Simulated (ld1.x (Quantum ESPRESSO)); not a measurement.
# Pm: generating and testing a PAW potential

Aim: build the potential from the settings below, then test how well it stands in for the atom: other configurations, scattering, ghost states and the plane-wave cutoff that it needs.

Program: ld1.x (Quantum ESPRESSO) 7.5. Reference atom: PBE, scalar-relativistic, spherical and spin-unpolarised. All values are calculated.

**1. Starting point**

Typed settings, in words:

| Property | Result |
| --- | --- |
| element | promethium (Pm, Z = 61) |
| type | PAW |
| frozen core | [Kr] 4d10 |
| valence charge | 15 |
| reference configuration | 4f4.5 5s2 5p6 5d0.5 6s2 6p0 |
| partial waves | 5s (bound): rcut 1.85, rcutus 2.05 bohr; 6s (bound): rcut 1.85, rcutus 2.05 bohr; 5p (bound): rcut 2.20, rcutus 2.85 bohr; 6p (bound, empty): rcut 2.20, rcutus 2.85 bohr; 5d (bound): rcut 1.70, rcutus 2.15 bohr; 5d channel at 1.4 Ry: rcut 1.70, rcutus 2.15 bohr; 4f (bound): rcut 0.75, rcutus 1.00 bohr; 4f channel at 2.2 Ry: rcut 0.75, rcutus 1.00 bohr |
| local potential | all-electron potential smoothed inside 1.15 bohr (lloc = -1) |
| core correction | Bessel-smoothed model core inside 0.55 bohr |
| augmentation charge | BESSEL, radius 0.55 bohr |

**2. Generation**

The input, Pm.in:

```
 &input
   title='Pm', zed=61., rel=1, dft='PBE', iswitch=3,
   config='[Xe] 4f4.5 5d0.5 6s2 6p0',
   nld=4, rlderiv=3.10, eminld=-5.0, emaxld=5.0, deld=0.02
 /
 &inputp
   pseudotype=3, lpaw=.true., tm=.true., lloc=-1, rcloc=1.15,
   nlcc=.true., new_core_ps=.true., rcore=0.55,
   which_augfun='BESSEL', rmatch_augfun=0.55,
   file_pseudopw='Pm.UPF', file_wfcaegen='ae.wfc', file_wfcncgen='nc.wfc', file_beta='beta', file_chi='chi', file_wfcusgen='us.wfc'
 /
8
5S  1  0   2.00   0.00  1.85  2.05  0.0
6S  2  0   2.00   0.00  1.85  2.05  0.0
5P  2  1   6.00   0.00  2.20  2.85  0.0
6P  3  1   0.00   0.00  2.20  2.85  0.0
5D  3  2   0.50   0.00  1.70  2.15  0.0
5D  3  2   0.00   1.40  1.70  2.15  0.0
4F  4  3   4.50   0.00  0.75  1.00  0.0
4F  4  3   0.00   2.20  0.75  1.00  0.0
 &test
   configts(1)='4f4.5 5s2 5p6 5d0.5 6s2 6p0'
 /
```

Started as:

```sh
$ ld1.x < Pm.in > Pm.out
```

What the program wrote to Pm.out (without the banner and most projector matrices):

```text
     Program LD1 v.7.5
     --------------------------- All-electron run ----------------------------

     Pm
     scalar relativistic calculation

     atomic number is 61.00
     dft =PBE   lsd =0 sic =0 latt =0  beta=0.20 tr2=1.0E-14
     Exchange-correlation= PBE
                           (   1   4   3   4   0   0   0)
     mesh =1259 r(mesh) = 100.89962 a.u. xmin = -7.00 dx = 0.01250
     1 Ry =  13.60569312 eV, c = 137.03599908

     n l     nl                  e(Ry)          e(Ha)          e(eV)
     1 0     1S 1( 2.00)     -3309.4505     -1654.7253    -45027.3683
     2 0     2S 1( 2.00)      -538.2658      -269.1329     -7323.4789
     2 1     2P 1( 6.00)      -480.6804      -240.3402     -6539.9905
     3 0     3S 1( 2.00)      -117.5851       -58.7925     -1599.8262
     3 1     3P 1( 6.00)       -99.5066       -49.7533     -1353.8557
     4 0     4S 1( 2.00)       -23.5712       -11.7856      -320.7027
     4 1     4P 1( 6.00)       -17.6348        -8.8174      -239.9334
     3 2     3D 1(10.00)       -74.7382       -37.3691     -1016.8652
     5 0     5S 1( 2.00)        -3.1986        -1.5993       -43.5196
     5 1     5P 1( 6.00)        -1.7641        -0.8820       -24.0015
     4 2     4D 1(10.00)        -9.2508        -4.6254      -125.8632
     4 3     4F 1( 4.50)        -0.3430        -0.1715        -4.6671
     5 2     5D 1( 0.50)        -0.1704        -0.0852        -2.3182
     6 0     6S 1( 2.00)        -0.2761        -0.1380        -3.7564
     6 1     6P 1( 0.00)        -0.0950        -0.0475        -1.2931

     final scf error:  9.6E-15 reached in  31 iterations

     Etot =  -20041.089481 Ry,  -10020.544740 Ha, -272672.913324 eV

     Ekin =   21377.386989 Ry,   10688.693494 Ha,  290854.167141 eV
     Encl =  -48718.990901 Ry,  -24359.495450 Ha, -662855.639454 eV
     Eh   =    7757.454382 Ry,    3878.727191 Ha,  105545.543744 eV
     Exc  =    -456.939951 Ry,    -228.469976 Ha,   -6216.984754 eV

     normalization and overlap integrals

     s(1S/1S) =  1.000000  <r> =   0.0232  <r2> =    0.0007  r(max) =   0.0148
     s(2S/2S) =  1.000000  <r> =   0.0990  <r2> =    0.0116  r(max) =   0.0843
     s(2P/2P) =  1.000000  <r> =   0.0871  <r2> =    0.0093  r(max) =   0.0673
     s(3S/3S) =  1.000000  <r> =   0.2605  <r2> =    0.0775  r(max) =   0.2379
     s(3P/3P) =  1.000000  <r> =   0.2588  <r2> =    0.0776  r(max) =   0.2350
     s(4S/4S) =  1.000000  <r> =   0.5925  <r2> =    0.3960  r(max) =   0.5497
     s(4P/4P) =  1.000000  <r> =   0.6271  <r2> =    0.4472  r(max) =   0.5779
     s(3D/3D) =  1.000000  <r> =   0.2362  <r2> =    0.0657  r(max) =   0.1924
     s(5S/5S) =  1.000000  <r> =   1.4291  <r2> =    2.2970  r(max) =   1.2861
     s(5P/5P) =  1.000000  <r> =   1.6723  <r2> =    3.1783  r(max) =   1.4574
     s(4D/4D) =  1.000000  <r> =   0.6867  <r2> =    0.5470  r(max) =   0.6000
     s(4F/4F) =  1.000000  <r> =   1.0057  <r2> =    1.3737  r(max) =   0.6307
     s(5D/5D) =  1.000000  <r> =   3.0709  <r2> =   11.6833  r(max) =   2.1204
     s(6S/6S) =  1.000000  <r> =   4.2596  <r2> =   20.5986  r(max) =   3.6296
     s(6P/6P) =  1.000000  <r> =   5.9173  <r2> =   40.2851  r(max) =   4.8386

     ------------------------ End of All-electron run ------------------------

     --------------------- Generating PAW atomic setup --------------------

      Generating local potential from pseudized AE potential:
      Matching radius rcloc =   1.1500

      Local pseudo, rcloc= 1.149 Estimated cut-off energy=    18.67 Ry

      Computing core charge for nlcc:

       r > 0.56 : true rho core
      Core charge pseudized with two Bessel functions
      Integrated core pseudo-charge :  20.95
      Wfc-us  5S rcutus= 2.042  Estimated cut-off energy=    12.82 Ry
      Wfc-us  6S rcutus= 2.042  Estimated cut-off energy=    24.68 Ry
      Wfc-us  5P rcutus= 2.827  Estimated cut-off energy=    10.82 Ry
      Wfc-us  6P rcutus= 2.827  Estimated cut-off energy=    20.18 Ry
      Wfc-us  5D rcutus= 2.147  Estimated cut-off energy=    24.07 Ry
      Wfc-us  5D rcutus= 2.147  Estimated cut-off energy=    28.36 Ry
      Wfc-us  4F rcutus= 0.989  Estimated cut-off energy=   159.19 Ry
      Wfc-us  4F rcutus= 0.989  Estimated cut-off energy=   175.50 Ry

     Required augmentation: BESSEL   radius:    0.550000
     Suggested rho cutoff for augmentation: 498.99 Ry

     Estimated PAW energy = -568.796776 Ryd

     The PAW screened D coefficients
    19.35000     6.80652     0.00000     0.00000     0.00000     0.00000
     0.00000     0.00000
     6.80652     2.42138     0.00000     0.00000     0.00000     0.00000
     0.00000     0.00000
     0.00000     0.00000     0.98315     1.68429     0.00000     0.00000
     0.00000     0.00000
     0.00000     0.00000     1.68429     1.30626     0.00000     0.00000
     0.00000     0.00000
     0.00000     0.00000     0.00000     0.00000     0.42418     0.48816
     0.00000     0.00000
     0.00000     0.00000     0.00000     0.00000     0.48816     0.57926
     0.00000     0.00000
     0.00000     0.00000     0.00000     0.00000     0.00000     0.00000
    -3.93655    -2.50589
     0.00000     0.00000     0.00000     0.00000     0.00000     0.00000
    -2.50589    -1.55138

     The PAW descreened D coefficients (US)
   -16.24628    -5.40052     0.00000     0.00000     0.00000     0.00000
     0.00000     0.00000
    -5.40052    -1.89191     0.00000     0.00000     0.00000     0.00000
     0.00000     0.00000
     0.00000     0.00000    11.60190    -6.01277     0.00000     0.00000
     0.00000     0.00000
     0.00000     0.00000    -6.01277    -6.36335     0.00000     0.00000
     0.00000     0.00000
     0.00000     0.00000     0.00000     0.00000    -0.71747    -0.65864
     0.00000     0.00000
     0.00000     0.00000     0.00000     0.00000    -0.65864    -0.57120
     0.00000     0.00000
     0.00000     0.00000     0.00000     0.00000     0.00000     0.00000
     5.80588     4.71810
     0.00000     0.00000     0.00000     0.00000     0.00000     0.00000
     4.71810     3.88654

     ------------------- End of pseudopotential generation -------------------

     [... the all-electron block is printed once more ...]


     Computing logarithmic derivative in   3.10463
     Computing logarithmic derivative in   3.10463
     Computing the partial wave expansion
     R is outside the sphere for l=    0 j= 0.00
     R is outside the sphere for l=    0 j= 0.00
     R is outside the sphere for l=    1 j= 0.00
     R is outside the sphere for l=    1 j= 0.00
     R is outside the sphere for l=    2 j= 0.00
     R is outside the sphere for l=    2 j= 0.00
     R is outside the sphere for l=    3 j= 0.00
     R is outside the sphere for l=    3 j= 0.00

     ---------------------- Testing the pseudopotential ----------------------

     Pm
     scalar relativistic calculation

     atomic number is 61.00   valence charge is 15.00
     dft = SLA  PW   PBX  PBC   lsd =0 sic =0 latt =0  beta=0.20 tr2=1.0E-14
     mesh =1259 r(mesh) = 100.89962 xmin = -7.00 dx = 0.01250

     n l     nl             e AE (Ry)        e PS (Ry)    De AE-PS (Ry)
     4 3     4F   1( 4.50)       -0.34302       -0.34297       -0.00005
     1 0     5S   1( 2.00)       -3.19863       -3.19859       -0.00004
     2 1     5P   1( 6.00)       -1.76408       -1.76406       -0.00002
     3 2     5D   1( 0.50)       -0.17038       -0.17038       -0.00000
     2 0     6S   1( 2.00)       -0.27609       -0.27608       -0.00000
     3 1     6P   1( 0.00)       -0.09504       -0.09504       -0.00000

     eps = 1.2E-15  iter = 13

     Etot =  -20041.089481 Ry,  -10020.544740 Ha, -272672.913324 eV
     Etotps =  -568.796642 Ry,    -284.398321 Ha,   -7738.872566 eV

     Ekin =     263.017912 Ry,     131.508956 Ha,    3578.540991 eV
     Encl =    -496.458196 Ry,    -248.229098 Ha,   -6754.657860 eV
     Ehrt =     121.583640 Ry,      60.791820 Ha,    1654.229691 eV
     Ecxc =    -456.939998 Ry,    -228.469999 Ha,   -6216.985389 eV
     (Ecc =     -61.996529 Ry,     -30.998264 Ha,    -843.505743 eV)

     ---------------------- End of pseudopotential test ----------------------
```

Wall time 5.6 s (1 thread of AMD EPYC 7R43, shared host). (Generation and the later configuration tests together.)

Partial waves on a coarse radial grid (AE all-electron, PS pseudo):

```
r (bohr)    5d AE   5d PS
   0.143   0.1622  0.0015
   0.285  -0.0156  0.0113
   0.428  -0.2176  0.0362
   0.570  -0.2423  0.0790
   0.713  -0.1436  0.1398
   0.855   0.0012  0.2133
   0.998   0.1489  0.2937
   1.140   0.2775  0.3722
   1.283   0.3825  0.4429
   1.425   0.4621  0.4998
   1.568   0.5199  0.5421
   1.710   0.5585  0.5698
   1.853   0.5822  0.5863
   1.995   0.5938  0.5945
   2.138   0.5964  0.5964
   2.280   0.5922  0.5922
   2.423   0.5830  0.5830
   2.565   0.5705  0.5705
   2.708   0.5554  0.5554
   2.850   0.5389  0.5389
   2.992   0.5215  0.5215
   3.135   0.5035  0.5035
   3.278   0.4852  0.4852
   3.420   0.4671  0.4671
   3.563   0.4489  0.4489
   3.705   0.4311  0.4311
```

(Part 1 of 2 ends here.)
